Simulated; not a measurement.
# TlBi (wurtzite type): Wannier functions and tight-binding models

Where do the localised orbitals of TlBi (wurtzite type) sit, how far are they spread, and how do the settings change that? The runs, in order: PBE, anion s p, 6×6×4; PBE, cation s and anion p, disentangled, 6×6×2 (level, trial orbitals, Wannier mesh).

Computed with an electronic-structure code (plane waves, PAW, unless a step's input says otherwise).

## 1. Starting point

It takes space group P6_3mc (No. 186, hexagonal). Conventional cell: a = 4.894 Å, b = 4.894 Å, c = 7.953 Å, α = 90.00°, β = 90.00°, γ = 120.00°. Tl (site symmetry 3m) has 4 Bi at 2.99 to 3.01 Å as nearest neighbours. Bi (site symmetry 3m) has 4 Tl at 2.99 to 3.01 Å as nearest neighbours.

Structure file:

```
Tl Bi
1.0
     4.89438    0.00000    0.00000
    -2.44719    4.23866    0.00000
     0.00000    0.00000    7.95273
Tl Bi
2 2
Direct
  0.33333 0.66667 0.99845
  0.66667 0.33333 0.49845
  0.33333 0.66667 0.37655
  0.66667 0.33333 0.87655
```

Cell and atoms come from an earlier r2SCAN relaxation. No run includes spin-orbit coupling, which matters for Bi, Tl.

## 2. PBE, anion s p, 6×6×4

input.yaml reads:

```yaml
crystal:
  lattice:
    - [4.8943821545, 0.0, 0.0]
    - [-2.4471910773, 4.2386592816, 0.0]
    - [0.0, 0.0, 7.9527334333]
  atoms:
    - { symbol: Tl, position: [0.3333333333, 0.6666666667, -0.0015499564] }
    - { symbol: Tl, position: [0.6666666667, 0.3333333333, 0.4984500436] }
    - { symbol: Bi, position: [0.3333333333, 0.6666666667, 0.3765499564] }
    - { symbol: Bi, position: [0.6666666667, 0.3333333333, 0.8765499564] }
kpoints:
  mp_grid: { grid: [6, 6, 4] }
  band_path:
    path:
      - [[0.0, 0.0, 0.0], [0.5, 4.065648249402e-17, -4.6298838661e-35], [0.3333333333333, 0.3333333333333, -4.185125645301e-35], [0.0, 0.0, 0.0], [-1.262791617596e-64, -3.619170859493e-53, 0.5], [0.5, 4.065648249402e-17, 0.5], [0.3333333333333, 0.3333333333333, 0.5], [-1.262791617596e-64, -3.619170859493e-53, 0.5]]
      - [[0.5, 4.065648249402e-17, 0.5], [0.5, 4.065648249402e-17, -4.6298838661e-35]]
      - [[0.3333333333333, 0.3333333333333, 0.5], [0.3333333333333, 0.3333333333333, -4.185125645301e-35]]
    npoints: 10
hamiltonian:
  xc: pbe
scf:
  occupations: { method: fermi_dirac, width: 0.02 }
  n_extra_bands: 6
output:
  forces: false
  stress: false
  eigenvalues: true
  wannier:
    kmesh: [6, 6, 4]
    projections: [{ species: Bi, l: s, shell: 6 }, { species: Bi, l: p, shell: 6 }]
    minimise: true
    write_hr: true
    conv_tol: 1.0e-08
    max_iter: 3000
  write_density: true
  write_potential: true
  elf: true
  volumetric_format: npy
```

The run is started by

```console
$ dft run input.yaml --threads 4 --pin off --max-ram 3686MiB --backend cpu --events-out ev --progress --plain --runs-dir out
```

The program printed:

```text
Warning: RAYON_NUM_THREADS=4 ignored (pool sized by the plan → 4); use --threads N
scf.n_extra_bands = 6 over 28 filled bands (N_el = 56.0): the run solves 34 bands
Engine: dft, aarch64-unknown-linux-gnu
Pseudopotentials: kind: paw
Pseudopotential: Tl, paw, valence charge 13, recommended cutoff 420 eV (normal), Tl.paw
Pseudopotential: Bi, paw, valence charge 15, recommended cutoff 420 eV (normal), Bi.paw
Functional definition: PBE
  parameter kappa = 0.804
  parameter beta = 0.06672455060314922
  exchange = pbe_x(kappa = kappa, mu = beta*pi^2/3)
  correlation = pbe_c(beta = beta)
Crystal: 4 atoms, lattice volume = 164.984 Å³
Basis set: ecut = 420 eV, 3273 PW (Γ)
Bands: 34, of which v1, the nominal top of the filled ones, is band 28 counted from 1 (27 counted from 0)
Symmetry: 12 space group operations
Space group: P63mc (ITA 186), of the structure as read, at distance tolerance 5.5e-5 Å
k-points: 21 of 144 (time reversal used)
Non-local potential: Tl, projectors of the file, l = 0: 2, l = 1: 2, l = 2: 2, l = 3: 1
Non-local potential: Bi, projectors of the file, l = 0: 2, l = 1: 2, l = 2: 2, l = 3: 2
PAW form: soft (Blöchl's): semilocal exchange-correlation on the pseudo side does not see the compensation charge
PAW one-centre angular grid: Tl, 590 points (default); XC on 64 Gauss nodes
PAW one-centre angular grid: Bi, 590 points (default); XC on 64 Gauss nodes
Initial density: superposition of atomic densities (neutral atoms: chi_scale 0, normalization atom), corrected by the library's trained network
Initial wavefunctions: pseudopotential atomic-orbital guess
Functional: x = pbe(κ = 0.804, μ = 0.2195149727645171), c = pbe(β = 0.06672455060314922)
SCF iter   1: F=—  HF=-47680.506805 eV  |F-HF|=—  |Δ(HF+E_count)|=         —  Δρ=1.77e-3  dr2=7.20e-3  ethr=1.77e-3  ⟨swp⟩=7.1  Hψ=3330  notcnv=0
preconditioner: auto → LDOS  [insulator: Δε(μ)=0.102 eV  Ē_g=16.352 eV  σ=0.020 eV  W_gap=0.71  n_scr=34 (ndim 8)  ℏωp=21.6 eV  f_vac=0.135  D(μ)=0.62/eV (n_scr^D=2)  ε∞_Penn≈2.8  β→1.0]
SCF iter   2: F=—  HF=-47680.506352 eV  |F-HF|=—  |Δ(HF+E_count)|=   4.54e-4  Δρ=9.86e-4  dr2=2.89e-3  ethr=1.29e-5  ⟨swp⟩=2.3  Hψ=1507  notcnv=0  defer=24
SCF iter   3: F=—  HF=-47680.505352 eV  |F-HF|=—  |Δ(HF+E_count)|=   1.00e-3  Δρ=3.34e-4  dr2=2.77e-4  ethr=5.15e-6  ⟨swp⟩=2.0  Hψ=1296  notcnv=0  defer=24
SCF iter   4: F=—  HF=-47680.505261 eV  |F-HF|=—  |Δ(HF+E_count)|=   9.04e-5  Δρ=4.94e-5  dr2=6.08e-6  ethr=4.95e-7  ⟨swp⟩=2.0  Hψ=1058  notcnv=0  defer=24
SCF iter   5: F=—  HF=-47680.505261 eV  |F-HF|=—  |Δ(HF+E_count)|=   1.97e-7  Δρ=1.51e-5  dr2=4.47e-7  ethr=1.08e-8  ⟨swp⟩=2.0  Hψ=1080  notcnv=0  defer=24
SCF iter   6: F=-47680.505261 eV  HF=-47680.505261 eV  |F-HF|=3.77e-9  |Δ(HF+E_count)|=   2.95e-8  Δρ=2.96e-6  dr2=9.82e-9  ethr=1.79e-10  ⟨swp⟩=6.7  Hψ=2580  notcnv=0
SCF 1 converged in 6 iterations: F = -47680.505261 eV  dr2 = 9.82e-9
NSCF: frozen V_eff on 93 k-points
NSCF: frozen V_eff on 24 k-points
WARN: eigensolver did not converge in 5 slots of this pass, the one above among them; of largest residual over every band (k=8): 2 band(s) unlocked (lowest unlocked band 32, counted from 0; max residual 7.95e-5 eV among the unlocked bands, 7.95e-5 eV over every band); of lowest unlocked band (k=8): band 32
the Wannier pass solved 24 of the 144 points of its mesh, and has the states at the others by symmetry: states obtained by the crystal's operations at points that were solved too leave a residual of 2.06e-13 eV (read by the count's bands and the next), within 6.67e-6 eV
NSCF: frozen V_eff on 24 k-points
the Wannier pass solved 24 of the 144 points of its mesh, and has the states at the others by symmetry: states obtained by the crystal's operations at points that were solved too leave a residual of 2.55e-13 eV (read by the count's bands and the next), within 6.67e-6 eV
SCF converged after 6 iterations
Free energy (F): -47680.505261 eV
Harris-Foulkes:  -47680.505261 eV  (|F-HF|=3.77e-9)
Internal energy: -47680.504463 eV  (E = F + TS)
E sigma→0 (E₀):  -47680.504862 eV
Entropy (-TS):   -0.000798 eV (-0.199 meV/atom)
Fermi energy:    6.739281 eV
--- Per-component energies (eV) ---
  E_band       = -380.715992
  E_kinetic    = 1275.650048
  E_local      = -6042.895759  (includes V_loc(G=0)·N_el)
  E_nonlocal   = 1752.057750
  E_hartree    = 2164.540755
  E_xc         = -759.973658
  E_vxc        = -568.143461  (∫ρ·V_xc dr)
  E_paw        = -41660.712062  (= ΣΔE_a)
  E_vpaw       = -1126.466320  (= ΣTr[D̂ρ^β])
  E_aug_tail   = -0.000815  (compensation charges beyond the density's cutoff)
  E_ewald      = -4409.170724
  E_smearing   = -0.000798  (= −TS)
  E_closure    = 0.000000  (closes the sum)
  Σ components = -47680.505261   (vs F -47680.505261, Δ=0.00e0)
--- Band table (eV; the first three rows and the last of 21) ---
  k-point 0: bands = ["-15.7872", "-15.7872", "-15.7869", "-15.7869", "-15.7836", "-15.7824", "-15.7652", "-15.7652", "-15.7621", "-15.7621", "-5.2322", "-4.8291", "-4.8083", "-4.8083", "-4.7886", "-4.7868", "-4.7868", "-4.7000", "-4.7000", "-4.6888", "-4.6888", "-3.4635", "0.6618", "3.4202", "5.8971", "5.9466", "5.9466", "6.9399", "6.9493", "6.9493", "9.6451", "9.6451", "9.9303", "11.0791"]
  k-point 1: bands = ["-15.7871", "-15.7871", "-15.7870", "-15.7870", "-15.7834", "-15.7825", "-15.7647", "-15.7647", "-15.7625", "-15.7625", "-5.2067", "-5.0053", "-4.8057", "-4.8057", "-4.7905", "-4.7905", "-4.6979", "-4.6979", "-4.6899", "-4.6899", "-4.5119", "-3.6742", "1.0489", "2.9355", "6.0635", "6.0635", "6.0749", "6.7587", "6.7587", "6.9769", "9.7775", "9.8508", "9.8508", "10.8286"]
  k-point 2: bands = ["-15.7870", "-15.7870", "-15.7870", "-15.7870", "-15.7830", "-15.7830", "-15.7636", "-15.7636", "-15.7636", "-15.7636", "-5.1316", "-5.1316", "-4.7986", "-4.7986", "-4.7986", "-4.7986", "-4.6935", "-4.6935", "-4.6935", "-4.6935", "-4.1062", "-4.1062", "1.9548", "1.9548", "6.3774", "6.3774", "6.3774", "6.3774", "6.5547", "6.5547", "10.3200", "10.3200", "10.3200", "10.3200"]
  k-point 20: bands = ["-15.7881", "-15.7881", "-15.7869", "-15.7869", "-15.7806", "-15.7806", "-15.7630", "-15.7630", "-15.7630", "-15.7630", "-5.2498", "-5.2498", "-4.7606", "-4.7606", "-4.7605", "-4.7605", "-4.7015", "-4.7015", "-4.7007", "-4.7007", "-3.1760", "-3.1760", "0.2821", "0.2821", "4.2508", "4.2508", "5.6378", "5.6378", "7.6518", "7.6518", "11.0020", "11.0020", "11.0524", "11.0524"]
Wannier search: line search 1 of at most 3000: gauge-dependent spread (as the search counts it) 8.0249384 Å², largest recent change 3.6e0 Å² and fall left 4.5e-2 Å² against conv_tol 1.0e-8 Å², 0 stops escaped
```

It took 26 s on 4 threads of Arm Neoverse N1, shared host; peak memory 0.66 GiB.

The eigensolver's warning concerns residuals under 0.0001 eV, too small to move the results.

wannier.win names the bands that the functions span: combinations of 11-30 (counted from 1; 28 are filled by count, though the bands overlap). Combinations are drawn from entangled bands, so such a model needn't follow any one band.

The head of wannier.spreads.toml:

```toml
omega_i_ang2 = 42.88298342216535
omega_d_ang2 = 0.350195121018181
omega_od_ang2 = 4.312788716483633
omega_total_ang2 = 47.545967259667165
least_projectability = 0.2564579679685629
b_vectors_match_mmn = true
n_iter = 26
converged = true
rejected_fitted_steps = 0
```

The functions (centres in Å, on-site energies from the highest level of the last filled band):

```
n       x      y      z  spread (Å²)  on-site (eV)  nearest atoms  distance (Å)
1  -0.739  2.399  3.271        5.892        -3.369            Bi3          0.90
2   3.186  1.839  7.247        5.892        -3.369            Bi4          0.90
3   0.000  2.826  2.036        6.098        -3.056            Bi3          0.96
4   0.739  2.399  3.271        5.892        -3.369            Bi3          0.90
5   0.000  3.679  3.271        5.892        -3.369            Bi3          0.90
6   2.447  1.413  6.012        6.098        -3.056            Bi4          0.96
7   1.708  1.839  7.247        5.892        -3.369            Bi4          0.90
8   2.447  0.560  7.247        5.892        -3.369            Bi4          0.90
```

The largest hoppings ⟨m, 0|H|n, R⟩, one of each Hermitian pair (signs follow the phases of the functions):

```
m  n      R  distance (Å)  t (eV)
1  5  0 0 0          1.48  -2.498
1  4  0 0 0          1.48  -2.498
2  8  0 0 0          1.48   2.498
2  7  0 0 0          1.48   2.498
4  5  0 0 0          1.48  -2.498
7  8  0 0 0          1.48  -2.498
2  6  0 0 0          1.50   2.312
1  3  0 0 0          1.50   2.312
```

Interpolated bands at the corners of the path, eV from the highest level of the last filled band:

```
point      e1      e2     e3     e4     e5     e6     e7     e8
    Γ  -11.77  -10.49  -1.05  -0.99  -0.99  -0.01   0.01   0.01
    M  -10.52  -10.06  -2.97  -2.09  -1.64  -0.97   0.42   0.60
    K  -10.18  -10.18  -3.20  -2.18  -2.18  -1.99   2.28   2.28
    Γ  -11.77  -10.49  -1.05  -0.99  -0.99  -0.01   0.01   0.01
    A  -11.16  -11.16  -0.56  -0.56  -0.56  -0.56  -0.47  -0.47
    L  -10.30  -10.30  -1.73  -1.73  -1.61  -1.61   0.19   0.19
    H  -10.17  -10.17  -2.69  -2.69  -1.30  -1.30   0.70   0.70
    A  -11.16  -11.16  -0.56  -0.56  -0.56  -0.56  -0.47  -0.47
    L  -10.30  -10.30  -1.73  -1.73  -1.61  -1.61   0.19   0.19
    M  -10.52  -10.06  -2.97  -2.09  -1.64  -0.97   0.42   0.60
    H  -10.17  -10.17  -2.69  -2.69  -1.30  -1.30   0.70   0.70
    K  -10.18  -10.18  -3.20  -2.18  -2.18  -1.99   2.28   2.28
```

Along the path each interpolated band stays within 0.13, 0.11, 0.05, 0.02, 0.04, 0.01, 0.12, 0.15 eV of the nearest computed level, from the lowest band up.

The least projectability is 0.26: some state is hardly reached by the trial orbitals.

Density in a lattice plane of the grid's cell (edges 4.89 and 7.95 Å, at 0.333 of the third edge), which holds Tl and Bi.

Ten even steps from '0' (0.01 e/Å³) to '9' (8.36 e/Å³):
```
00000000244100
00000001587410
00000001587410
00000000243100
00000000000000
00000000000000
00000000000000
00000000111000
00000001355200
00000001598310
00000001365200
00000000111000
00000000000000
00000000000000
00000000000000
00000000000000
00000000000000
00000000000000
00000000000000
00000000000000
```
Columns run along the first of these edges and rows up along the second, over one cell in 14 and 20 even steps from the bottom left corner. Atoms in the plane (fractional): Tl at (0.67, 0.50), Bi at (0.67, 0.88).

ELF in the same plane.

Values, 12 rows by 8 columns:
```
0.38 0.25 0.27 0.44 0.42 0.12 0.21 0.43
0.36 0.14 0.18 0.43 0.43 0.13 0.22 0.43
0.21 0.04 0.07 0.31 0.45 0.42 0.42 0.45
0.09 0.02 0.03 0.15 0.32 0.35 0.35 0.28
0.18 0.11 0.12 0.25 0.36 0.30 0.35 0.33
0.30 0.33 0.32 0.31 0.36 0.01 0.06 0.36
0.38 0.44 0.43 0.34 0.34 0.30 0.35 0.30
0.36 0.44 0.42 0.31 0.27 0.33 0.32 0.26
0.21 0.32 0.30 0.16 0.08 0.08 0.07 0.09
0.09 0.16 0.14 0.07 0.04 0.04 0.04 0.04
0.18 0.26 0.24 0.18 0.26 0.36 0.34 0.22
0.30 0.31 0.29 0.35 0.45 0.45 0.44 0.46
```
Columns run along the first of these edges and rows up along the second, over one cell in 8 and 12 even steps from the bottom left corner. Atoms in the plane (fractional): Tl at (0.67, 0.50), Bi at (0.67, 0.88).

Both are smooth fields of the valence electrons: close to the nuclei they are not physical.

The highest ELF values outside the cores: 0.47 on the Bi–Tl line, 1.4 Å from Bi; 0.47 beside Bi, off the lines to its neighbours, 1.4 Å from Bi.

(Part 1 of 2 ends here.)
